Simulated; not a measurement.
An input for the program (Th):

File input.yaml:

```yaml
crystal:
  lattice:
    - [-2.055, 2.055, 2.055]
    - [2.055, -2.055, 2.055]
    - [2.055, 2.055, -2.055]
  atoms:
    - { symbol: Th, position: [0.0, 0.0, 0.0] }
hamiltonian:
  xc: revpbe
  pseudopotentials: { kind: nc }
  dispersion: d3bjatm
kpoints:
  mp_grid: { grid: [7, 7, 7] }
scf:
  occupations: { method: fermi_dirac, width: 0.01 }
md:
  timestep: 1.0
  n_steps: 20
  ensemble: nve
  temperature: 300
  initial_velocities: maxwell_boltzmann
  seed: 1692
basis:
  ecutwfc: "500 eV"
```

Potentials or basis: NC.

Run with:

```bash
$ dft run input.yaml --threads 2 --pin off --max-ram 5120MiB --backend cpu --events-out ev --progress --plain --runs-dir out
```

Problem. What does the program do with it?

Solution. The run stopped without a result. It printed:

Output:

```text
Error: invalid value for `md.ensemble`: nve and nvt_nose_hoover need at least two atoms in the cell (they keep the centre of mass at rest, so a single atom cannot move); use nvt_langevin, with a temperature, from initial_velocities: zero and with no initial_site_velocities for a single mobile atom, or add a second atom that is free
```

Cost: the run behind this lasted 0.03 s of wall time on 2 threads of Arm Neoverse V2, with a peak memory of 0.071 GiB. The host was shared, and the program was a development build.
